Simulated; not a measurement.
**Filling a jellium sphere with rs = 3.6 bohr: electrons 27 to 29**

Which level does each new electron take in a jellium sphere with rs = 3.6 bohr, and at which counts is the cluster hardest to charge further? Each count tries a few candidate levels and keeps the lowest. The background charge grows with the count, so each cluster is neutral; its cation and anion are computed too.

The numbers are computed with a radial solver (version 2): non-relativistic spin-polarised Kohn-Sham, exchange-only LDA, spherically averaged shells.

## (1) The system

```
well                     : a jellium sphere with rs = 3.6 bohr
functional               : exchange-only LDA
levels                   : named by radial order: 1s, 1p, 1d, 2s, 1f and so on
units                    : hartree and bohr; summary energies in eV
configuration carried in : 1s2 1p6 1d10 2s2 1f(up 6, down 0) (N = 26, energy -0.931213)
```

## (2) Electron number 27

Trying: add 1f up. Settings of this run:

```ini
kind = jellium
xc = LDAX
rs = 3.6  # bohr
electrons = 27
background = 27  # e
configuration = 1s2 1p6 1d10 2s2 1f(up 7, down 0)
```

Command:

```console
python run_model.py task.json out
```

task.json names the series; the program runs every candidate in turn, and a move starts from the lowest state found so far. In the records, mag is the spin moment and err the last SCF error.

Main fields of the result record, rounded:

```text
{
  "status": "converged",
  "energy_total [hartree]": -0.981368332,
  "energy_kinetic [hartree]": 2.099259,
  "energy_external [hartree]": -79.61819,
  "energy_hartree [hartree]": 39.1887,
  "energy_xc [hartree]": -3.151135,
  "energy_background [hartree]": 40.5,
  "orbitals [level, occupation, hartree, mean radius in bohr]": [
    ["1s up", 1, -0.195124, 6.90447],
    ["1p up", 3, -0.168066, 7.98933],
    ["1d up", 5, -0.132251, 8.76847],
    ["2s up", 1, -0.109367, 7.02538],
    ["1f up", 7, -0.0895196, 9.47127],
    ["1s down", 1, -0.184622, 5.85958],
    ["1p down", 3, -0.147083, 7.35711],
    ["1d down", 5, -0.104882, 8.43525],
    ["2s down", 1, -0.0961862, 7.41343]
  ],
  "r2_mean [bohr^2]": 75.97235,
  "mag [bohr magneton]": 7,
  "err": 1.6e-09,
  "spill_out [electrons]": 4.025102
}
```

Trying: add 1f down. Changed: configuration = 1s2 1p6 1d10 2s2 1f(up 6, down 1).

Result:

```text
{
  "status": "converged",
  "energy_total [hartree]": -0.955238231,
  "energy_kinetic [hartree]": 2.092678,
  "energy_external [hartree]": -79.6018,
  "energy_hartree [hartree]": 39.17315,
  "energy_xc [hartree]": -3.119271,
  "energy_background [hartree]": 40.5,
  "orbitals [level, occupation, hartree, mean radius in bohr]": [
    ["1s up", 1, -0.194349, 6.74861],
    ["1p up", 3, -0.165981, 7.91086],
    ["1d up", 5, -0.129433, 8.73008],
    ["2s up", 1, -0.109307, 7.06773],
    ["1f up", 6, -0.086323, 9.46049],
    ["1s down", 1, -0.186831, 6.00537],
    ["1p down", 3, -0.151053, 7.46942],
    ["1d down", 5, -0.110081, 8.50353],
    ["2s down", 1, -0.100042, 7.36196],
    ["1f down", 1, -0.0647059, 9.41176]
  ],
  "r2_mean [bohr^2]": 76.05452,
  "mag [bohr magneton]": 5,
  "err": 1.9e-09,
  "spill_out [electrons]": 4.037358
}
```

Trying: add 2p up. Changed: configuration = 1s2 1p6 1d10 2s2 1f(up 6, down 0) 2p(up 1, down 0).

Result:

```text
{
  "status": "converged",
  "energy_total [hartree]": -0.953507933,
  "energy_kinetic [hartree]": 2.087255,
  "energy_external [hartree]": -79.52434,
  "energy_hartree [hartree]": 39.10381,
  "energy_xc [hartree]": -3.120234,
  "energy_background [hartree]": 40.5,
  "orbitals [level, occupation, hartree, mean radius in bohr]": [
    ["1s up", 1, -0.198919, 6.85683],
    ["1p up", 3, -0.171466, 7.94466],
    ["1d up", 5, -0.135235, 8.74219],
    ["2s up", 1, -0.11242, 7.10237],
    ["1f up", 6, -0.0922446, 9.45812],
    ["2p up", 1, -0.0648791, 8.80657],
    ["1s down", 1, -0.182013, 6.26029],
    ["1p down", 3, -0.149008, 7.58002],
    ["1d down", 5, -0.109184, 8.52519],
    ["2s down", 1, -0.0945573, 7.24645]
  ],
  "r2_mean [bohr^2]": 76.48462,
  "mag [bohr magneton]": 7,
  "err": 1.9e-09,
  "spill_out [electrons]": 4.205615
}
```

The cation, at the same background. Changed: electrons = 26, configuration = 1s2 1p6 1d10 2s2 1f(up 6, down 0).

Result:

```text
{
  "status": "converged",
  "energy_total [hartree]": -0.85151629,
  "energy_kinetic [hartree]": 2.050877,
  "energy_external [hartree]": -77.31476,
  "energy_hartree [hartree]": 36.95152,
  "energy_xc [hartree]": -3.03916,
  "energy_background [hartree]": 40.5,
  "orbitals [level, occupation, hartree, mean radius in bohr]": [
    ["1s up", 1, -0.278788, 6.84027],
    ["1p up", 3, -0.251232, 7.89617],
    ["1d up", 5, -0.214577, 8.64645],
    ["2s up", 1, -0.1905, 6.85335],
    ["1f up", 6, -0.170632, 9.30242],
    ["1s down", 1, -0.268459, 5.95161],
    ["1p down", 3, -0.232012, 7.37516],
    ["1d down", 5, -0.189977, 8.37376],
    ["2s down", 1, -0.179007, 7.20456]
  ],
  "r2_mean [bohr^2]": 73.33308,
  "mag [bohr magneton]": 6,
  "err": 1.7e-10,
  "spill_out [electrons]": 3.37094
}
```

The anion, at the same background (1s2 1p6 1d10 2s2 1f(up 7, down 0) 2p(up 1, down 0)): an occupied level came out unbound, so its energy isn't used.

| candidate | configuration | above the lowest (eV) |
| --- | --- | --- |
| add 1f up | 1s2 1p6 1d10 2s2 1f(up 7, down 0) | lowest |
| add 1f down | 1s2 1p6 1d10 2s2 1f(up 6, down 1) | 0.711 |
| add 2p up | 1s2 1p6 1d10 2s2 1f(up 6, down 0) 2p(up 1, down 0) | 0.758 |

The series goes on from 1s2 1p6 1d10 2s2 1f(up 7, down 0).

## (3) N = 28

Trying: add 2p up. Settings of this run:

```ini
kind = jellium
xc = LDAX
rs = 3.6  # bohr
electrons = 28
background = 28  # e
configuration = 1s2 1p6 1d10 2s2 1f(up 7, down 0) 2p(up 1, down 0)
```

Main fields of the result record, rounded:

```text
{
  "status": "converged",
  "energy_total [hartree]": -1.00703241,
  "energy_kinetic [hartree]": 2.171112,
  "energy_external [hartree]": -84.55537,
  "energy_hartree [hartree]": 41.6038,
  "energy_xc [hartree]": -3.257313,
  "energy_background [hartree]": 43.03074,
  "orbitals [level, occupation, hartree, mean radius in bohr]": [
    ["1s up", 1, -0.199813, 6.93876],
    ["1p up", 3, -0.173013, 8.03045],
    ["1d up", 5, -0.137559, 8.82206],
    ["2s up", 1, -0.11494, 7.10861],
    ["1f up", 7, -0.0953443, 9.52454],
    ["2p up", 1, -0.0675127, 8.76475],
    ["1s down", 1, -0.181548, 6.21208],
    ["1p down", 3, -0.148052, 7.59387],
    ["1d down", 5, -0.108381, 8.5735],
    ["2s down", 1, -0.095627, 7.32148]
  ],
  "r2_mean [bohr^2]": 78.05888,
  "mag [bohr magneton]": 8,
  "err": 1e-09,
  "spill_out [electrons]": 4.267029
}
```

Trying: add 1f down. Changed: configuration = 1s2 1p6 1d10 2s2 1f(up 7, down 1).

Result:

```text
{
  "status": "converged",
  "energy_total [hartree]": -1.00580261,
  "energy_kinetic [hartree]": 2.175611,
  "energy_external [hartree]": -84.62571,
  "energy_hartree [hartree]": 41.66718,
  "energy_xc [hartree]": -3.25363,
  "energy_background [hartree]": 43.03074,
  "orbitals [level, occupation, hartree, mean radius in bohr]": [
    ["1s up", 1, -0.195515, 6.83602],
    ["1p up", 3, -0.167877, 8.00103],
    ["1d up", 5, -0.132155, 8.81283],
    ["2s up", 1, -0.112134, 7.07393],
    ["1f up", 7, -0.0898507, 9.52848],
    ["1s down", 1, -0.187048, 5.94363],
    ["1p down", 3, -0.150579, 7.46915],
    ["1d down", 5, -0.109627, 8.54274],
    ["2s down", 1, -0.101293, 7.44401],
    ["1f down", 1, -0.064678, 9.47059]
  ],
  "r2_mean [bohr^2]": 77.68768,
  "mag [bohr magneton]": 6,
  "err": 1.7e-09,
  "spill_out [electrons]": 4.108201
}
```

Trying: add 2p down. Changed: configuration = 1s2 1p6 1d10 2s2 1f(up 7, down 0) 2p(up 0, down 1).

Result:

```text
{
  "status": "converged",
  "energy_total [hartree]": -0.99369986,
  "energy_kinetic [hartree]": 2.177691,
  "energy_external [hartree]": -84.55005,
  "energy_hartree [hartree]": 41.59737,
  "energy_xc [hartree]": -3.249446,
  "energy_background [hartree]": 43.03074,
  "orbitals [level, occupation, hartree, mean radius in bohr]": [
    ["1s up", 1, -0.195584, 7.18078],
    ["1p up", 3, -0.170703, 8.11775],
    ["1d up", 5, -0.136055, 8.83086],
    ["2s up", 1, -0.107319, 7.00826],
    ["1f up", 7, -0.0939342, 9.49118],
    ["1s down", 1, -0.188282, 5.96907],
    ["1p down", 3, -0.152078, 7.47159],
    ["1d down", 5, -0.111162, 8.56639],
    ["2s down", 1, -0.102275, 7.54876],
    ["2p down", 1, -0.0547933, 9.01213]
  ],
  "r2_mean [bohr^2]": 78.09552,
  "mag [bohr magneton]": 6,
  "err": 8.7e-10,
  "spill_out [electrons]": 4.249053
}
```

Trying: move 2p up to 1f down: the same state as a run above.

The cation, at the same background. Changed: electrons = 27, configuration = 1s2 1p6 1d10 2s2 1f(up 7, down 0).

Result:

```text
{
  "status": "converged",
  "energy_total [hartree]": -0.902495592,
  "energy_kinetic [hartree]": 2.136295,
  "energy_external [hartree]": -82.27792,
  "energy_hartree [hartree]": 39.38417,
  "energy_xc [hartree]": -3.175782,
  "energy_background [hartree]": 43.03074,
  "orbitals [level, occupation, hartree, mean radius in bohr]": [
    ["1s up", 1, -0.279135, 6.92959],
    ["1p up", 3, -0.252297, 7.98729],
    ["1d up", 5, -0.216482, 8.73206],
    ["2s up", 1, -0.192571, 6.86747],
    ["1f up", 7, -0.173399, 9.37816],
    ["1s down", 1, -0.267837, 5.89127],
    ["1p down", 3, -0.230693, 7.37569],
    ["1d down", 5, -0.188687, 8.41453],
    ["2s down", 1, -0.179507, 7.29427]
  ],
  "r2_mean [bohr^2]": 75.02476,
  "mag [bohr magneton]": 7,
  "err": 1.1e-10,
  "spill_out [electrons]": 3.444328
}
```

The anion, at the same background (1s2 1p6 1d10 2s2 1f(up 7, down 0) 2p(up 2, down 0)): an occupied level came out unbound, so its energy isn't used.

| candidate | configuration | above the lowest (eV) |
| --- | --- | --- |
| add 2p up | 1s2 1p6 1d10 2s2 1f(up 7, down 0) 2p(up 1, down 0) | lowest |
| add 1f down | 1s2 1p6 1d10 2s2 1f(up 7, down 1) | 0.0335 |
| add 2p down | 1s2 1p6 1d10 2s2 1f(up 7, down 0) 2p(up 0, down 1) | 0.363 |
| move 2p up to 1f down | 1s2 1p6 1d10 2s2 1f(up 7, down 1) | 0.0335 |

Kept: 1s2 1p6 1d10 2s2 1f(up 7, down 0) 2p(up 1, down 0).

From the same record, its empty bound levels (hartree) and its density (bohr, e/bohr³):

```text
empty: [["1g up", -0.048171], ["2d up", -0.024919], ["3s up", -0.022861], ["1f down", -0.063722], ["2p down", -0.046869], ["1g down", -0.015991], ["2d down", -0.0061916], ["3s down", -0.0084917]]
r: [0.3534, 1.241, 2.129, 3.018, 3.906, 4.794, 5.682, 6.57, 7.458, 8.346, 9.234, 10.12, 11.01, 11.9, 12.79, 13.67, 14.56, 15.45, 16.34, 17.23]
n: [0.006245, 0.006016, 0.005612, 0.005179, 0.004888, 0.00486, 0.0051, 0.00545, 0.005618, 0.005293, 0.004353, 0.003027, 0.001762, 0.0008954, 0.0004198, 0.0001894, 8.24e-05, 3.534e-05, 1.505e-05, 6.42e-06]
```

## (4) 29 electrons

Trying: add 2p up. Settings of this run:

```ini
kind = jellium
xc = LDAX
rs = 3.6  # bohr
electrons = 29
background = 29  # e
configuration = 1s2 1p6 1d10 2s2 1f(up 7, down 0) 2p(up 2, down 0)
```

Main fields of the result record, rounded:

```text
{
  "status": "converged",
  "energy_total [hartree]": -1.0363239,
  "energy_kinetic [hartree]": 2.246244,
  "energy_external [hartree]": -89.62659,
  "energy_hartree [hartree]": 44.09228,
  "energy_xc [hartree]": -3.370723,
  "energy_background [hartree]": 45.62246,
  "orbitals [level, occupation, hartree, mean radius in bohr]": [
    ["1s up", 1, -0.203378, 7.0093],
    ["1p up", 3, -0.17712, 8.08949],
    ["1d up", 5, -0.142184, 8.88362],
    ["2s up", 1, -0.119176, 7.17869],
    ["1f up", 7, -0.100552, 9.58099],
    ["2p up", 2, -0.0728054, 8.73042],
    ["1s down", 1, -0.178684, 6.57873],
    ["1p down", 3, -0.148798, 7.81881],
    ["1d down", 5, -0.111364, 8.70643],
    ["2s down", 1, -0.0938782, 7.24155]
  ],
  "r2_mean [bohr^2]": 80.02369,
  "mag [bohr magneton]": 9,
  "err": 6.6e-10,
  "spill_out [electrons]": 4.494569
}
```

Trying: add 1f down. Changed: configuration = 1s2 1p6 1d10 2s2 1f(up 7, down 1) 2p(up 1, down 0).

Result:

```text
{
  "status": "converged",
  "energy_total [hartree]": -1.03376976,
  "energy_kinetic [hartree]": 2.247656,
  "energy_external [hartree]": -89.69323,
  "energy_hartree [hartree]": 44.1504,
  "energy_xc [hartree]": -3.361064,
  "energy_background [hartree]": 45.62246,
  "orbitals [level, occupation, hartree, mean radius in bohr]": [
    ["1s up", 1, -0.199767, 6.87414],
    ["1p up", 3, -0.172425, 8.04335],
    ["1d up", 5, -0.137075, 8.86845],
    ["2s up", 1, -0.117186, 7.1649],
    ["1f up", 7, -0.0952993, 9.58477],
    ["2p up", 1, -0.0694307, 8.72041],
    ["1s down", 1, -0.183618, 6.31662],
    ["1p down", 3, -0.151224, 7.70865],
    ["1d down", 5, -0.112724, 8.67876],
    ["2s down", 1, -0.100023, 7.34119],
    ["1f down", 1, -0.0691265, 9.52978]
  ],
  "r2_mean [bohr^2]": 79.69338,
  "mag [bohr magneton]": 7,
  "err": 1.5e-09,
  "spill_out [electrons]": 4.339092
}
```

Trying: add 1g up. Changed: configuration = 1s2 1p6 1d10 2s2 1f(up 7, down 0) 2p(up 1, down 0) 1g(up 1, down 0).

Result:

```text
{
  "status": "converged",
  "energy_total [hartree]": -1.0176997,
  "energy_kinetic [hartree]": 2.291887,
  "energy_external [hartree]": -89.65531,
  "energy_hartree [hartree]": 44.11453,
  "energy_xc [hartree]": -3.391279,
  "energy_background [hartree]": 45.62246,
  "orbitals [level, occupation, hartree, mean radius in bohr]": [
    ["1s up", 1, -0.202115, 7.02195],
    ["1p up", 3, -0.175956, 8.11577],
    ["1d up", 5, -0.141252, 8.90032],
    ["2s up", 1, -0.118773, 7.11099],
    ["1f up", 7, -0.0997786, 9.58869],
    ["2p up", 1, -0.0714348, 8.71896],
    ["1g up", 1, -0.053219, 10.3127],
    ["1s down", 1, -0.183716, 6.14512],
    ["1p down", 3, -0.149505, 7.56529],
    ["1d down", 5, -0.109545, 8.5719],
    ["2s down", 1, -0.0979822, 7.36638]
  ],
  "r2_mean [bohr^2]": 79.84383,
  "mag [bohr magneton]": 9,
  "err": 1.2e-09,
  "spill_out [electrons]": 4.385683
}
```

Trying: move 2p up to 1f down: the same state as a run above.

The cation, at the same background. Changed: electrons = 28, configuration = 1s2 1p6 1d10 2s2 1f(up 7, down 0) 2p(up 1, down 0).

Result:

```text
{
  "status": "converged",
  "energy_total [hartree]": -0.926428592,
  "energy_kinetic [hartree]": 2.211229,
  "energy_external [hartree]": -87.29592,
  "energy_hartree [hartree]": 41.81888,
  "energy_xc [hartree]": -3.283089,
  "energy_background [hartree]": 45.62246,
  "orbitals [level, occupation, hartree, mean radius in bohr]": [
    ["1s up", 1, -0.282326, 6.96697],
    ["1p up", 3, -0.255764, 8.03248],
    ["1d up", 5, -0.220346, 8.79208],
    ["2s up", 1, -0.19675, 6.96797],
    ["1f up", 7, -0.177849, 9.44235],
    ["2p up", 1, -0.14751, 8.37105],
    ["1s down", 1, -0.262936, 6.27174],
    ["1p down", 3, -0.230067, 7.62622],
    ["1d down", 5, -0.190726, 8.56518],
    ["2s down", 1, -0.177053, 7.19901]
  ],
  "r2_mean [bohr^2]": 77.02343,
  "mag [bohr magneton]": 8,
  "err": 7.2e-10,
  "spill_out [electrons]": 3.672555
}
```

The anion, at the same background. Changed: electrons = 30, configuration = 1s2 1p6 1d10 2s2 1f(up 7, down 0) 2p(up 3, down 0).

Result:

```text
{
  "status": "converged",
  "energy_total [hartree]": -1.07338693,
  "energy_kinetic [hartree]": 2.267573,
  "energy_external [hartree]": -91.81936,
  "energy_hartree [hartree]": 46.30773,
  "energy_xc [hartree]": -3.451797,
  "energy_background [hartree]": 45.62246,
  "orbitals [level, occupation, hartree, mean radius in bohr]": [
    ["1s up", 1, -0.128647, 7.05277],
    ["1p up", 3, -0.102702, 8.14313],
    ["1d up", 5, -0.0682122, 8.97039],
    ["2s up", 1, -0.0456589, 7.39486],
    ["1f up", 7, -0.0273858, 9.72592],
    ["2p up", 3, -0.00219349, 9.256],
    ["1s down", 1, -0.100486, 6.81006],
    ["1p down", 3, -0.0726267, 7.95984],
    ["1d down", 5, -0.0365162, 8.81451],
    ["2s down", 1, -0.0160178, 7.33469]
  ],
  "r2_mean [bohr^2]": 83.62944,
  "mag [bohr magneton]": 10,
  "err": 1.1e-09,
  "spill_out [electrons]": 5.419606
}
```

| candidate | configuration | above the lowest (eV) |
| --- | --- | --- |
| add 2p up | 1s2 1p6 1d10 2s2 1f(up 7, down 0) 2p(up 2, down 0) | lowest |
| add 1f down | 1s2 1p6 1d10 2s2 1f(up 7, down 1) 2p(up 1, down 0) | 0.0695 |
| add 1g up | 1s2 1p6 1d10 2s2 1f(up 7, down 0) 2p(up 1, down 0) 1g(up 1, down 0) | 0.507 |
| move 2p up to 1f down | 1s2 1p6 1d10 2s2 1f(up 7, down 1) 2p(up 1, down 0) | 0.0695 |

Kept: 1s2 1p6 1d10 2s2 1f(up 7, down 0) 2p(up 2, down 0).

## (5) Trends over these counts

| N | configuration | unpaired | E/N (eV) | ionisation (eV) | affinity (eV) | second difference (eV) | spill-out (e) |
| --- | --- | --- | --- | --- | --- | --- | --- |
| 27 | 1s2 1p6 1d10 2s2 1f(up 7, down 0) | 7 | -0.989 | 3.53 | - | 0.666 | 4.03 |
| 28 | 1s2 1p6 1d10 2s2 1f(up 7, down 0) 2p(up 1, down 0) | 8 | -0.979 | 2.84 | - | -0.099 | 4.27 |
| 29 | 1s2 1p6 1d10 2s2 1f(up 7, down 0) 2p(up 2, down 0) | 9 | -0.972 | 2.99 | 1.01 | - | 4.49 |

The second difference is E(N+1) + E(N-1) - 2E(N) of neutral clusters.

Density of N = 29:

r (bohr), 1000 × density and a bar:
```
     0.36       5.76 ##############################
     1.71       5.61 #############################
     3.06       5.32 ############################
     4.40       5.08 ##########################
     5.75       5.17 ###########################
     7.10       5.48 #############################
     8.45       5.20 ###########################
     9.80       3.68 ###################
    11.15       1.76 #########
    12.50       0.62 ###
    13.85       0.19 #
    15.19       0.06 
    16.54       0.02 
    17.89       0.00
```

## (6) Summary of results

```
                 quantity                                               value
       closed shells at N                                  none in this range
largest second difference                0.666 eV at N = 27 (of N = 27 to 28)
  most unpaired electrons                                         9 at N = 29
      ionisation energies                                     2.84 to 3.53 eV
  configuration at N = 29  1s2 1p6 1d10 2s2 1f(up 7, down 0) 2p(up 2, down 0)
```

What this shows: No closed-shell configuration falls in this range; the second difference peaks at N = 27, where a shell is half full. The largest moment in range is 9, first at N = 29: exchange favours parallel spins in open shells. The anion gave no bound, converged state at N = 27 and 28; semilocal functionals bind extra electrons too weakly, through self-interaction. The ions keep the filling of the neutral cluster, less or plus one electron, without a search of their own. Spherical averaging forbids deformation, and the greedy search can miss a lower configuration.
